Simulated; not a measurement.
Working through a single point from an input written key by key of CH₆BClSi, SMILES BC([SiH3])Cl

Computed with an electronic-structure code through its Python package.

Notebook, run cell by cell (the value of a cell's last expression is shown):

```python
import dft as az
import numpy as np

DECK = """
crystal:
  periodic: [false, false, false]
  atoms:
    - { symbol: B, position_ang: [-0.6959, 1.2492, -0.4436] }
    - { symbol: C, position_ang: [-0.592, -0.2867, -0.356] }
    - { symbol: Si, position_ang: [0.8639, -0.7019, 0.684] }
    - { symbol: Cl, position_ang: [-0.3, -0.9708, -1.9818] }
    - { symbol: H, position_ang: [-0.6989, 1.8348, -1.5194] }
    - { symbol: H, position_ang: [-0.9256, 1.9477, 0.5214] }
    - { symbol: H, position_ang: [-1.4726, -0.7112, 0.1135] }
    - { symbol: H, position_ang: [1.0681, -2.1476, 0.7871] }
    - { symbol: H, position_ang: [0.7233, -0.1245, 2.0874] }
    - { symbol: H, position_ang: [2.1129, -0.1402, 0.1104] }
basis:
  gaussian: { orbitals: def2-SVP }
hamiltonian:
  xc: r2scan
output:
  forces: true
"""
```

```python
session = az.Session.from_yaml(DECK)
report = session.plan(threads=1).execute().report
```

```python
print("reference energy %16.6f eV" % report["reference_energy_ev"])
print("total energy     %16.6f eV" % report["free_energy_ev"])
print("occupied orbitals outside the frozen core (up, down):", report["n_occupied"], " frozen:", report["n_frozen"], " virtual:", report["n_virtual"])
symbols = ["B", "C", "Si", "Cl", "H", "H", "H", "H", "H", "H"]
```

    reference energy    -22199.841364 eV
    total energy        -22199.841364 eV
    occupied orbitals outside the frozen core (up, down): [24, 24]  frozen: 0  virtual: [70, 70]

```python
forces = np.array(report["forces_ev_ang"])
print("largest force", round(float(np.linalg.norm(forces, axis=1).max()), 4), "eV/A, rms", round(float(np.sqrt((forces ** 2).mean())), 4))
charges = report["charge_distribution"]
dipole = np.array(charges["dipole_moment_e_ang"]) * 4.803205
print("dipole (D): {:.3f} {:.3f} {:.3f}, length {:.3f}".format(*dipole, np.linalg.norm(dipole)))
print("atom  Mulliken   Lowdin")
for symbol, m, l in zip(symbols, charges["mulliken_charges_e"], charges["lowdin_charges_e"]):
    print(f"{symbol:4s} {m:9.3f} {l:8.3f}")
```

    largest force 1.8896 eV/A, rms 0.5631
    dipole (D): -0.613 0.043 1.240, length 1.384
    atom  Mulliken   Lowdin
    B        0.133   -0.120
    C       -0.312   -0.237
    Si       0.368    0.317
    Cl      -0.133    0.229
    H       -0.002   -0.016
    H       -0.015   -0.015
    H        0.131    0.047
    H       -0.051   -0.071
    H       -0.065   -0.068
    H       -0.053   -0.064

Reading the output:
- Total energies depend on the basis set; only differences at equal settings carry meaning.
- The geometry is a force-field or estimated start, not a minimum of this method, and the basis set is short of its limit.
- The Löwdin charges here are taken after orthogonalising the functions within each atom; they differ from plain Löwdin charges, and their signs can be unphysical.
- Finished in 4.8 s on 1 thread of Arm Neoverse V2, with other jobs on the host, peak memory 0.2 GiB.
